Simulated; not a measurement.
**CuH2: from a guess to a relaxed structure**

The task: take a trial cell of CuH2 to zero force and stress.

Program: an electronic-structure code. Level of theory: DFT PBE, scalar-relativistic, plane waves, PAW. These are calculated values, not measurements.

## Step 1: The starting structure

It takes space group P-6m2 (No. 187, hexagonal). The conventional cell has a = 2.964 Å, b = 2.964 Å, c = 5.810 Å, α = 90.00°, β = 90.00°, γ = 120.00°. Cu (site symmetry -6m2) is surrounded by 6 H at 2.24 Å. Around H (site symmetry 3m) lie 3 Cu at 2.24 Å.

Structure file:

```
CELL_PARAMETERS angstrom
2.96433 0.00000 0.00000
-1.48217 2.56719 0.00000
0.00000 0.00000 5.81009
ATOMIC_POSITIONS crystal
Cu 0.00000 0.00000 0.00000
H 0.33333 0.66667 0.25000
H 0.33333 0.66667 0.75000
```

Recipe of the guess: ordered vacancies on the cation sites of tungsten carbide (P-6m2, No. 187). The dimensions are guesses.

## Step 2: Probe: one point on a coarse mesh

input.yaml

```yaml
crystal:
  lattice:
    - [2.96433289, 0.0, 0.0]
    - [-1.48216645, 2.56718759, 0.0]
    - [0.0, 0.0, 5.81009247]
  atoms:
    - { symbol: Cu, position: [0.0, 0.0, 0.0] }
    - { symbol: H, position: [0.33333333, 0.66666667, 0.25] }
    - { symbol: H, position: [0.33333333, 0.66666667, 0.75] }
basis:
  ecutwfc: 420
kpoints:
  mp_grid: { grid: [6, 6, 4] }
hamiltonian:
  xc: pbe
scf:
  occupations: { method: gaussian, width: 0.1 }
  lower_state_search: "off"
output:
  forces: true
  stress: true
  eigenvalues: true
```

On the command line:

```sh
dft run input.yaml --threads 1 --pin off --max-ram 2048MiB --backend cpu --events-out ev --progress --plain --runs-dir out
```

Output, shortened:

```text
[...]
SCF converged after 7 iterations
Free energy (F): -6653.998849 eV
[...]
E sigma→0 (E₀):  -6653.997250 eV
Entropy (-TS):   -0.003200 eV (-1.067 meV/atom)
Fermi energy:    1.431838 eV
[...]
--- Forces (eV/Å), atoms counted from 1 ---
  atom   1  Cu     0.00000000     0.00000000     0.00000000
  atom   2  H     -0.00000000    -0.00000000    -1.57825223
  atom   3  H     -0.00000000    -0.00000000     1.57825223
[...]
--- Stress (GPa, compression-positive) ---
      -16.371911      -0.000000       0.000000
       -0.000000     -16.371911       0.000000
        0.000000       0.000000     -17.167312
  P = ⅓ Tr σ = -16.6370 GPa (-166.370 kbar)
--- Band table (eV; the first three rows and the last of 21) ---
  k-point 0: bands = ["-110.4142", "-67.8788", "-67.7475", "-67.7475", "-4.8436", "-1.4700", "-0.9542", "-0.5145", "-0.5145", "-0.2103", "-0.2103", "4.0077", "11.7692", "14.0438", "17.2669"]
[...]
```

Run time: 1.2 s. Hardware: 1 thread of Arm Neoverse V2, shared host; peak memory 0.28 GiB.

The probe gives pressure -16.6 GPa, largest force 1.58 eV/Å, gap on this mesh none (metal). A guess like this is first relaxed loosely on the coarse mesh.

## Step 3: Coarse relaxation

Changes to input.yaml since step 2:

```diff
@@ -22 +22,6 @@
   eigenvalues: true
+relax:
+  adjacent_minimum: "off"
+  f_tol: 0.04
+  max_steps: 70
+  cell: { stress_tol: 0.4 }
```

On the command line:

```sh
dft run input.yaml --threads 1 --pin off --max-ram 2048MiB --backend cpu --events-out ev --progress --plain --runs-dir out
```

Output:

```text
Warning: RAYON_NUM_THREADS=1 ignored (pool sized by the plan → 1); use --threads N
Engine: dft, aarch64-unknown-linux-gnu
Pseudopotentials: kind: paw
Pseudopotential: Cu, paw, valence charge 19, recommended cutoff 420 eV (normal), Cu.paw
Pseudopotential: H, paw, valence charge 1, recommended cutoff 420 eV (normal), H.paw
Functional definition: PBE
  parameter kappa = 0.804
  parameter beta = 0.06672455060314922
  exchange = pbe_x(kappa = kappa, mu = beta*pi^2/3)
  correlation = pbe_c(beta = beta)
Crystal: 3 atoms, lattice volume = 44.215 Å³
Basis set: ecut = 420 eV, 835 PW (Γ), exchange–correlation on 40×40×80 points (8 copies of the dense FFT grid, shifted against one another)
Bands: 15, of which v1, the nominal top of the filled ones, is band 11 counted from 1 (10 counted from 0)
Symmetry: 12 space group operations
Space group: P-6m2 (ITA 187), of the structure as read, at distance tolerance 3.5e-5 Å
k-points: 21 of 144 (time reversal used)
Non-local potential: Cu, projectors of the file, l = 0: 3, l = 1: 2, l = 2: 3, l = 3: 1
Non-local potential: H, projectors of the file, l = 0: 2, l = 1: 1
PAW form: soft (Blöchl's): semilocal exchange-correlation on the pseudo side does not see the compensation charge
PAW one-centre angular grid: Cu, 590 points (default); XC on 64 Gauss nodes
PAW one-centre angular grid: H, 110 points (default); XC on 64 Gauss nodes
Initial density: superposition of atomic densities (neutral atoms: chi_scale 0, normalization atom), corrected by the library's trained network
Initial wavefunctions: pseudopotential atomic-orbital guess
Functional: x = pbe(κ = 0.804, μ = 0.2195149727645171), c = pbe(β = 0.06672455060314922)
SCF iter   1: F=—  HF=-6653.999121 eV  |F-HF|=—  |Δ(HF+E_count)|=         —  Δρ=3.33e-3  dr2=4.76e-3  ethr=1.77e-3  ⟨swp⟩=4.4  Hψ=1418  notcnv=0
preconditioner: auto → LDOS  [metal: Δε(μ)=0.034 eV  Ē_g=8.691 eV  σ=0.100 eV  W_gap=0.19  n_scr=4 (ndim 8)  ℏωp=20.1 eV  f_vac=0.253  D(μ)=0.64/eV (n_scr^D=2)  β→1.0]
SCF iter   2: F=—  HF=-6653.998912 eV  |F-HF|=—  |Δ(HF+E_count)|=   2.09e-4  Δρ=1.87e-3  dr2=9.90e-4  ethr=2.27e-5  ⟨swp⟩=2.0  Hψ=658  notcnv=0  defer=3
SCF iter   3: F=—  HF=-6653.999157 eV  |F-HF|=—  |Δ(HF+E_count)|=   2.45e-4  Δρ=2.41e-3  dr2=1.56e-3  ethr=4.71e-6  ⟨swp⟩=2.0  Hψ=513  notcnv=0  defer=3
SCF iter   4: F=—  HF=-6653.998891 eV  |F-HF|=—  |Δ(HF+E_count)|=   2.66e-4  Δρ=8.72e-4  dr2=2.29e-4  ethr=4.71e-6  ⟨swp⟩=2.5  Hψ=427  notcnv=0  defer=3
SCF iter   5: F=—  HF=-6653.998855 eV  |F-HF|=—  |Δ(HF+E_count)|=   3.58e-5  Δρ=2.51e-4  dr2=1.81e-5  ethr=1.09e-6  ⟨swp⟩=1.6  Hψ=367  notcnv=0  defer=3
SCF iter   6: F=—  HF=-6653.998849 eV  |F-HF|=—  |Δ(HF+E_count)|=   5.87e-6  Δρ=1.71e-5  dr2=8.37e-8  ethr=4.76e-10  ⟨swp⟩=4.8  Hψ=1379  notcnv=0
SCF iter   7: F=-6653.998849 eV  HF=-6653.998849 eV  |F-HF|=1.53e-9  |Δ(HF+E_count)|=   8.01e-8  Δρ=1.09e-6  dr2=2.44e-10  ethr=3.99e-10  ⟨swp⟩=2.4  Hψ=1129  notcnv=0
SCF 1 converged in 7 iterations: F = -6653.998849 eV  dr2 = 2.44e-10
relax step   1: F+E_penalty+E_count = -6653.99884937 eV  Δ(F+E_penalty+E_count) = +0.000e0 eV  max|allowed force component| = 1.578e0 eV/Å  Δτ_max = 0.0000 Å  P = -16.637 GPa  Ω = 44.215 Å³  (7 SCF iters, dr2 threshold 1.00e-7 eV, accepted)
Crystal: 3 atoms, lattice volume = 38.978 Å³
Basis set: ecut = 420 eV, 799 PW (Γ), exchange–correlation on 40×40×80 points (8 copies of the dense FFT grid, shifted against one another)
Initial density: handed on by an earlier stage of this run
Initial wavefunctions: those handed on with the density
iter 1 solved again at ethr=2.01e-3 eV; its pass at ethr=3.10e-3 eV (dr2=4.22e-1 eV) is discarded
SCF iter   1: F=—  HF=-6655.138504 eV  |F-HF|=—  |Δ(HF+E_count)|=         —  Δρ=3.92e-2  dr2=4.22e-1  ethr=2.01e-3  ⟨swp⟩=1.0  Hψ=1966  notcnv=0
preconditioner: auto → LDOS  [insulator: Δε(μ)=0.151 eV  Ē_g=9.561 eV  σ=0.100 eV  W_gap=0.60  n_scr=4 (ndim 8)  ℏωp=21.4 eV  f_vac=0.279  D(μ)=0.52/eV (n_scr^D=2)  ε∞_Penn≈6.0  β→1.0]
SCF iter   2: F=—  HF=-6655.175213 eV  |F-HF|=—  |Δ(HF+E_count)|=   3.67e-2  Δρ=4.60e-2  dr2=4.44e-1  ethr=2.01e-3  ⟨swp⟩=2.5  Hψ=598  notcnv=0
SCF iter   3: F=—  HF=-6655.067041 eV  |F-HF|=—  |Δ(HF+E_count)|=   1.08e-1  Δρ=7.81e-3  dr2=1.16e-2  ethr=2.01e-3  ⟨swp⟩=2.2  Hψ=651  notcnv=0  defer=9
SCF iter   4: F=—  HF=-6655.066121 eV  |F-HF|=—  |Δ(HF+E_count)|=   9.20e-4  Δρ=7.91e-4  dr2=1.30e-4  ethr=5.55e-5  ⟨swp⟩=2.1  Hψ=518  notcnv=0  defer=9
SCF iter   5: F=—  HF=-6655.066310 eV  |F-HF|=—  |Δ(HF+E_count)|=   1.89e-4  Δρ=2.48e-4  dr2=1.35e-5  ethr=6.21e-7  ⟨swp⟩=2.1  Hψ=425  notcnv=0  defer=9
SCF iter   6: F=-6655.066312 eV  HF=-6655.066311 eV  |F-HF|=2.39e-7  |Δ(HF+E_count)|=   1.32e-6  Δρ=2.49e-5  dr2=1.19e-7  ethr=1.43e-9  ⟨swp⟩=5.0  Hψ=1465  notcnv=0
SCF 2 converged in 6 iterations: F = -6655.066312 eV  dr2 = 1.19e-7
relax step   2: F+E_penalty+E_count = -6655.06631160 eV  Δ(F+E_penalty+E_count) = -1.067e0 eV  max|allowed force component| = 1.116e0 eV/Å  Δτ_max = 0.1955 Å  P = -15.182 GPa  Ω = 38.978 Å³  energy of the carried Pulay correction = +3.224e-3 eV  (6 SCF iters, dr2 threshold 3.00e-7 eV, accepted)
Crystal: 3 atoms, lattice volume = 34.349 Å³
Basis set: ecut = 420 eV, 673 PW (Γ), exchange–correlation on 40×40×80 points (8 copies of the dense FFT grid, shifted against one another)
iter 1 solved again at ethr=1.70e-3 eV; its pass at ethr=3.10e-3 eV (dr2=3.56e-1 eV) is discarded
SCF iter   1: F=—  HF=-6655.736096 eV  |F-HF|=—  |Δ(HF+E_count)|=         —  Δρ=3.91e-2  dr2=3.58e-1  ethr=1.70e-3  ⟨swp⟩=1.0  Hψ=1977  notcnv=0
preconditioner: auto → LDOS  [insulator: Δε(μ)=0.195 eV  Ē_g=10.718 eV  σ=0.100 eV  W_gap=0.64  n_scr=4 (ndim 8)  ℏωp=22.8 eV  f_vac=0.296  D(μ)=0.51/eV (n_scr^D=2)  ε∞_Penn≈5.5  β→1.0]
SCF iter   2: F=—  HF=-6655.780540 eV  |F-HF|=—  |Δ(HF+E_count)|=   4.44e-2  Δρ=4.88e-2  dr2=4.33e-1  ethr=1.70e-3  ⟨swp⟩=2.1  Hψ=580  notcnv=0
SCF iter   3: F=—  HF=-6655.669562 eV  |F-HF|=—  |Δ(HF+E_count)|=   1.11e-1  Δρ=1.01e-2  dr2=1.67e-2  ethr=1.70e-3  ⟨swp⟩=2.1  Hψ=650  notcnv=0  defer=9
SCF iter   4: F=—  HF=-6655.666598 eV  |F-HF|=—  |Δ(HF+E_count)|=   2.96e-3  Δρ=9.40e-4  dr2=1.61e-4  ethr=7.97e-5  ⟨swp⟩=2.0  Hψ=510  notcnv=0  defer=9
SCF iter   5: F=—  HF=-6655.666778 eV  |F-HF|=—  |Δ(HF+E_count)|=   1.80e-4  Δρ=3.07e-4  dr2=1.78e-5  ethr=7.68e-7  ⟨swp⟩=2.1  Hψ=430  notcnv=0  defer=9
SCF iter   6: F=-6655.666779 eV  HF=-6655.666778 eV  |F-HF|=1.75e-7  |Δ(HF+E_count)|=   1.20e-7  Δρ=2.59e-5  dr2=1.52e-7  ethr=1.43e-9  ⟨swp⟩=5.8  Hψ=1637  notcnv=0
SCF 3 converged in 6 iterations: F = -6655.666779 eV  dr2 = 1.52e-7
relax step   3: F+E_penalty+E_count = -6655.66677855 eV  Δ(F+E_penalty+E_count) = -6.005e-1 eV  max|allowed force component| = 4.998e-1 eV/Å  Δτ_max = 0.1185 Å  P = -10.172 GPa  Ω = 34.349 Å³  energy of the carried Pulay correction = +6.433e-3 eV  (6 SCF iters, dr2 threshold 3.00e-7 eV, accepted)
Crystal: 3 atoms, lattice volume = 30.474 Å³
Basis set: ecut = 420 eV, 623 PW (Γ), exchange–correlation on 40×40×80 points (8 copies of the dense FFT grid, shifted against one another)
iter 1 solved again at ethr=1.30e-3 eV; its pass at ethr=3.10e-3 eV (dr2=2.74e-1 eV) is discarded
SCF iter   1: F=—  HF=-6655.933674 eV  |F-HF|=—  |Δ(HF+E_count)|=         —  Δρ=3.68e-2  dr2=2.74e-1  ethr=1.30e-3  ⟨swp⟩=1.0  Hψ=2221  notcnv=0
preconditioner: auto → LDOS  [metal: Δε(μ)=0.080 eV  Ē_g=11.835 eV  σ=0.100 eV  W_gap=0.39  n_scr=4 (ndim 8)  ℏωp=24.3 eV  f_vac=0.304  D(μ)=0.72/eV (n_scr^D=2)  β→1.0]
SCF iter   2: F=—  HF=-6655.925580 eV  |F-HF|=—  |Δ(HF+E_count)|=   8.09e-3  Δρ=3.32e-2  dr2=1.65e-1  ethr=1.30e-3  ⟨swp⟩=2.5  Hψ=577  notcnv=0
SCF iter   3: F=—  HF=-6655.876321 eV  |F-HF|=—  |Δ(HF+E_count)|=   4.93e-2  Δρ=4.90e-3  dr2=6.35e-3  ethr=7.84e-4  ⟨swp⟩=2.0  Hψ=672  notcnv=0  defer=9
SCF iter   4: F=—  HF=-6655.875731 eV  |F-HF|=—  |Δ(HF+E_count)|=   5.90e-4  Δρ=1.44e-3  dr2=3.16e-4  ethr=3.02e-5  ⟨swp⟩=2.4  Hψ=457  notcnv=0  defer=9
SCF iter   5: F=—  HF=-6655.875944 eV  |F-HF|=—  |Δ(HF+E_count)|=   2.13e-4  Δρ=3.50e-4  dr2=1.85e-5  ethr=1.51e-6  ⟨swp⟩=2.0  Hψ=459  notcnv=0  defer=9
SCF iter   6: F=—  HF=-6655.875920 eV  |F-HF|=—  |Δ(HF+E_count)|=   2.42e-5  Δρ=4.06e-5  dr2=3.38e-7  ethr=8.81e-8  ⟨swp⟩=2.2  Hψ=436  notcnv=0  defer=9
SCF iter   7: F=-6655.875920 eV  HF=-6655.875920 eV  |F-HF|=3.03e-9  |Δ(HF+E_count)|=   2.68e-7  Δρ=4.36e-6  dr2=2.71e-9  ethr=1.43e-9  ⟨swp⟩=6.8  Hψ=1503  notcnv=0
SCF 4 converged in 7 iterations: F = -6655.875920 eV  dr2 = 2.71e-9
relax step   4: F+E_penalty+E_count = -6655.87591991 eV  Δ(F+E_penalty+E_count) = -2.091e-1 eV  max|allowed force component| = 4.563e-2 eV/Å  Δτ_max = 0.0512 Å  P = -1.104 GPa  Ω = 30.474 Å³  energy of the carried Pulay correction = +9.427e-3 eV  (7 SCF iters, dr2 threshold 3.00e-7 eV, accepted)
Crystal: 3 atoms, lattice volume = 29.566 Å³
Basis set: ecut = 420 eV, 587 PW (Γ), exchange–correlation on 40×40×80 points (8 copies of the dense FFT grid, shifted against one another)
iter 1 solved again at ethr=6.88e-5 eV; its pass at ethr=3.10e-3 eV (dr2=1.44e-2 eV) is discarded
SCF iter   1: F=—  HF=-6655.882982 eV  |F-HF|=—  |Δ(HF+E_count)|=         —  Δρ=8.35e-3  dr2=1.45e-2  ethr=6.88e-5  ⟨swp⟩=1.0  Hψ=1950  notcnv=0
preconditioner: auto → LDOS  [metal: Δε(μ)=0.050 eV  Ē_g=12.187 eV  σ=0.100 eV  W_gap=0.26  n_scr=4 (ndim 8)  ℏωp=24.6 eV  f_vac=0.302  D(μ)=0.77/eV (n_scr^D=2)  β→1.0]
SCF iter   2: F=—  HF=-6655.881724 eV  |F-HF|=—  |Δ(HF+E_count)|=   1.26e-3  Δρ=6.24e-3  dr2=5.45e-3  ethr=6.88e-5  ⟨swp⟩=2.3  Hψ=559  notcnv=0
SCF iter   3: F=—  HF=-6655.880329 eV  |F-HF|=—  |Δ(HF+E_count)|=   1.40e-3  Δρ=1.90e-3  dr2=8.46e-4  ethr=2.60e-5  ⟨swp⟩=2.1  Hψ=603  notcnv=0
SCF iter   4: F=—  HF=-6655.880219 eV  |F-HF|=—  |Δ(HF+E_count)|=   1.11e-4  Δρ=4.27e-4  dr2=3.50e-5  ethr=4.03e-6  ⟨swp⟩=1.9  Hψ=415  notcnv=0
SCF iter   5: F=—  HF=-6655.880220 eV  |F-HF|=—  |Δ(HF+E_count)|=   1.41e-6  Δρ=9.21e-5  dr2=1.49e-6  ethr=1.67e-7  ⟨swp⟩=2.3  Hψ=428  notcnv=0
SCF iter   6: F=-6655.880221 eV  HF=-6655.880221 eV  |F-HF|=2.10e-8  |Δ(HF+E_count)|=   5.39e-7  Δρ=1.30e-5  dr2=2.71e-8  ethr=1.43e-9  ⟨swp⟩=6.2  Hψ=1521  notcnv=0
SCF 5 converged in 6 iterations: F = -6655.880221 eV  dr2 = 2.71e-8
relax step   5: F+E_penalty+E_count = -6655.88022059 eV  Δ(F+E_penalty+E_count) = -4.301e-3 eV  max|allowed force component| = 3.314e-4 eV/Å  Δτ_max = 0.0264 Å  P = +0.434 GPa  Ω = 29.566 Å³  energy of the carried Pulay correction = +1.017e-2 eV  (6 SCF iters, dr2 threshold 3.00e-7 eV, accepted)
Crystal: 3 atoms, lattice volume = 29.727 Å³
iter 1 solved again at ethr=2.83e-6 eV; its pass at ethr=3.10e-3 eV (dr2=5.95e-4 eV) is discarded
SCF iter   1: F=—  HF=-6655.880636 eV  |F-HF|=—  |Δ(HF+E_count)|=         —  Δρ=1.71e-3  dr2=5.76e-4  ethr=2.83e-6  ⟨swp⟩=2.0  Hψ=1866  notcnv=0
preconditioner: auto → LDOS  [metal: Δε(μ)=0.105 eV  Ē_g=12.225 eV  σ=0.100 eV  W_gap=0.49  n_scr=4 (ndim 8)  ℏωp=24.6 eV  f_vac=0.305  D(μ)=0.61/eV (n_scr^D=2)  β→1.0]
SCF iter   2: F=—  HF=-6655.880636 eV  |F-HF|=—  |Δ(HF+E_count)|=   7.23e-7  Δρ=1.74e-3  dr2=4.45e-4  ethr=2.74e-6  ⟨swp⟩=2.2  Hψ=493  notcnv=0
SCF iter   3: F=—  HF=-6655.880514 eV  |F-HF|=—  |Δ(HF+E_count)|=   1.23e-4  Δρ=2.07e-4  dr2=1.09e-5  ethr=2.12e-6  ⟨swp⟩=2.0  Hψ=431  notcnv=0
SCF iter   4: F=—  HF=-6655.880503 eV  |F-HF|=—  |Δ(HF+E_count)|=   1.03e-5  Δρ=7.30e-5  dr2=9.49e-7  ethr=5.20e-8  ⟨swp⟩=1.8  Hψ=359  notcnv=0
SCF iter   5: F=-6655.880504 eV  HF=-6655.880504 eV  |F-HF|=5.51e-8  |Δ(HF+E_count)|=   4.24e-7  Δρ=2.01e-5  dr2=6.22e-8  ethr=1.43e-9  ⟨swp⟩=5.6  Hψ=1447  notcnv=0
SCF 6 converged in 5 iterations: F = -6655.880504 eV  dr2 = 6.22e-8
relax step   6: F+E_penalty+E_count = -6655.88050380 eV  Δ(F+E_penalty+E_count) = -2.832e-4 eV  max|allowed force component| = 4.313e-3 eV/Å  Δτ_max = 0.0019 Å  P = -0.058 GPa  Ω = 29.727 Å³  energy of the carried Pulay correction = +1.004e-2 eV  (5 SCF iters, dr2 threshold 3.00e-7 eV, accepted)
Basis set: ecut = 420 eV, 587 PW (Γ), exchange–correlation on 36×36×72 points (8 copies of the dense FFT grid, shifted against one another)
Initial wavefunctions: pseudopotential atomic-orbital guess (no wavefunctions were taken with the density)
iter 1 solved again at ethr=1.44e-7 eV; its pass at ethr=3.10e-3 eV (dr2=3.03e-5 eV) is discarded
SCF iter   1: F=—  HF=-6655.872590 eV  |F-HF|=—  |Δ(HF+E_count)|=         —  Δρ=8.13e-4  dr2=3.06e-5  ethr=1.44e-7  ⟨swp⟩=3.3  Hψ=2359  notcnv=0
preconditioner: auto → LDOS  [metal: Δε(μ)=0.100 eV  Ē_g=12.213 eV  σ=0.100 eV  W_gap=0.47  n_scr=4 (ndim 8)  ℏωp=24.6 eV  f_vac=0.311  D(μ)=0.63/eV (n_scr^D=2)  β→1.0]
SCF iter   2: F=—  HF=-6655.872850 eV  |F-HF|=—  |Δ(HF+E_count)|=   2.60e-4  Δρ=1.78e-3  dr2=5.92e-4  ethr=1.44e-7  ⟨swp⟩=2.1  Hψ=543  notcnv=0  recentre
SCF iter   3: F=—  HF=-6655.872705 eV  |F-HF|=—  |Δ(HF+E_count)|=   1.45e-4  Δρ=2.55e-4  dr2=8.32e-6  ethr=1.44e-7  ⟨swp⟩=2.0  Hψ=538  notcnv=0
SCF iter   4: F=—  HF=-6655.872698 eV  |F-HF|=—  |Δ(HF+E_count)|=   7.10e-6  Δρ=3.05e-4  dr2=1.78e-5  ethr=3.96e-8  ⟨swp⟩=2.0  Hψ=537  notcnv=0
SCF iter   5: F=—  HF=-6655.872697 eV  |F-HF|=—  |Δ(HF+E_count)|=   8.02e-7  Δρ=1.13e-4  dr2=2.55e-6  ethr=3.96e-8  ⟨swp⟩=2.2  Hψ=420  notcnv=0
SCF iter   6: F=—  HF=-6655.872693 eV  |F-HF|=—  |Δ(HF+E_count)|=   4.70e-6  Δρ=2.06e-5  dr2=8.26e-8  ethr=1.22e-8  ⟨swp⟩=2.7  Hψ=427  notcnv=0
SCF iter   7: F=-6655.872693 eV  HF=-6655.872693 eV  |F-HF|=7.29e-10  |Δ(HF+E_count)|=   1.55e-8  Δρ=1.87e-6  dr2=6.74e-10  ethr=9.14e-12  ⟨swp⟩=3.7  Hψ=1350  notcnv=0
SCF 7 converged in 7 iterations: F = -6655.872693 eV  dr2 = 6.74e-10
relax step   7: F+E_penalty+E_count = -6655.87269250 eV  Δ(F+E_penalty+E_count) = +7.811e-3 eV  max|allowed force component| = 5.545e-3 eV/Å  Δτ_max = 0.0000 Å  P = -0.158 GPa  Ω = 29.727 Å³  stress off target by 2.65e-1 GPa  SCF on the basis re-selected at this cell (its energy is not comparable with the rows above)  (7 SCF iters)
basis re-selected at this cell: Δ(F+E_penalty+E_count) = +7.811e-3 eV, ΔP = -0.100 GPa vs the last step (what re-selecting the basis moved, of the pressure what is left beyond the Pulay correction that the steps carried, after the strain that the cell walked since its last selection, with what the two solves' SCF thresholds leave and, on support functions, any second-order correction that the steps lacked; it is no measure of the basis error at this ecutwfc). The dense FFT grid was sized anew with the basis: this SCF ran on 18×18×36 points, the steps before it on 20×20×40, so part of this shift can come from that change (see relax.cell in the input reference). This SCF's stress stands 2.65e-1 GPa from its target on what of the cell is left free (relax.cell.stress_tol is 4.00e-1 GPa) and its largest allowed force component is 5.55e-3 eV/Å (relax.f_tol is 4.00e-2 eV/Å): within both
SCF converged after 7 iterations
Free energy (F): -6655.872693 eV
Harris-Foulkes:  -6655.872693 eV  (|F-HF|=7.29e-10)
Internal energy: -6655.869541 eV  (E = F + TS)
E sigma→0 (E₀):  -6655.871117 eV
Entropy (-TS):   -0.003152 eV (-1.051 meV/atom)
Fermi energy:    5.214645 eV
--- Per-component energies (eV) ---
  E_band       = -590.846955
  E_kinetic    = 324.361614
  E_local      = -7063.306099  (includes V_loc(G=0)·N_el)
  E_nonlocal   = 391.345992
  E_hartree    = 3172.328925
  E_xc         = -106.906174
  E_vxc        = -138.029761  (∫ρ·V_xc dr)
  E_paw        = -1662.163229  (= ΣΔE_a)
  E_vpaw       = -449.877292  (= ΣTr[D̂ρ^β])
  E_aug_tail   = -0.001739  (compensation charges beyond the density's cutoff)
  E_ewald      = -1711.528831
  E_smearing   = -0.003152  (= −TS)
  E_closure    = -0.000000  (closes the sum)
  Σ components = -6655.872693   (vs F -6655.872693, Δ=0.00e0)
--- Forces (eV/Å), atoms counted from 1 ---
  atom   1  Cu    -0.00000000     0.00000000     0.00000000
  atom   2  H      0.00000000    -0.00000000    -0.00554524
  atom   3  H     -0.00000000    -0.00000000     0.00554524
  max |Σ_I F_I| component: 3.65e-16 eV/Å
--- Stress (GPa, compression-positive) ---
       -0.104420      -0.000000       0.000000
       -0.000000      -0.104420       0.000000
        0.000000       0.000000      -0.265406
  P = ⅓ Tr σ = -0.1581 GPa (-1.581 kbar)
--- Band table (eV; the first three rows and the last of 21) ---
  k-point 0: bands = ["-107.9537", "-65.3597", "-65.2533", "-65.2533", "-5.0658", "0.0768", "1.1774", "1.7308", "1.7308", "2.5539", "2.5539", "8.7897", "18.2084", "20.0407", "24.2783"]
  k-point 1: bands = ["-107.9537", "-65.3597", "-65.2533", "-65.2533", "-5.0220", "-0.1740", "1.2517", "1.7308", "1.7308", "2.5538", "2.5538", "9.7041", "15.6127", "20.6511", "24.9601"]
  k-point 2: bands = ["-107.9537", "-65.3597", "-65.2533", "-65.2533", "-4.9764", "-0.3942", "1.3014", "1.7308", "1.7308", "2.5537", "2.5537", "11.5725", "12.8783", "20.7944", "24.9047"]
  k-point 20: bands = ["-107.9418", "-65.3467", "-65.3195", "-65.3174", "-0.7415", "0.2132", "1.5527", "1.5628", "2.3445", "5.1316", "7.7571", "9.4105", "10.4464", "13.1701", "15.2657"]
--- Relaxed structure (6 steps of the walk, 6 accepted, 1 SCFs on fresh bases) ---
  F+E_penalty+E_count = -6655.87269250 eV   max|allowed force component| = 5.545e-3 eV/Å   (the final SCF, on the basis selected at the relaxed cell)
  cell:  # Å, volume = 29.7272 Å³
    - [2.533738797397881, 2.4674266639217506e-9, 0.0]
    - [-1.2668694008357944, 2.1942821638670846, 0.0]
    - [0.0, 0.0, 5.3468702817278695]
  atoms:
    - { symbol: Cu, position: [3.7007434429898756e-17, 3.2895496857430816e-17, -1.6048176051448174e-18] }
    - { symbol: H, position: [0.3333333333333334, 0.6666666666666669, 0.19135926813087173] }
    - { symbol: H, position: [0.3333333333333334, 0.6666666666666669, 0.8086407318691281] }
```

Wall time 9.2 s (1 thread of Arm Neoverse V2, shared host); peak memory 0.29 GiB.

The steps of the relaxation:

| step | energy from step 1 (eV/cell) | largest force component (eV/Å) | pressure (GPa) | volume (Å³) |
| --- | --- | --- | --- | --- |
| 1 | 0.0000 | 1.5783 | -16.64 | 44.21 |
| 2 | -1.0675 | 1.1159 | -15.18 | 38.98 |
| 3 | -1.6679 | 0.4998 | -10.17 | 34.35 |
| 4 | -1.8771 | 0.0456 | -1.10 | 30.47 |
| 5 | -1.8814 | 0.0003 | 0.43 | 29.57 |
| 6 | -1.8817 | 0.0043 | -0.06 | 29.73 |
| 7 | -1.8738 | 0.0055 | -0.16 | 29.73 |

Step 1 is the start. Step 7 repeats the geometry before it on a plane-wave basis chosen anew for that cell, so its energy need not be comparable with the rows above.

|  | before | after | change |
| --- | --- | --- | --- |
| a (Å) | 2.964 | 2.534 | -14.5 % |
| b (Å) | 2.964 | 2.534 | -14.5 % |
| c (Å) | 5.810 | 5.347 | -8.0 % |
| volume (Å³/atom) | 14.74 | 9.91 | -32.8 % |
| shortest distance (Å) | 2.245 | 1.785 | -20.5 % |
| space group (0.01 Å) | P-6m2 | P-6m2 | same |

The run keeps the 12 symmetry operations of the start, so it could not have lowered the symmetry.

(Continued in part 2 of 2.)
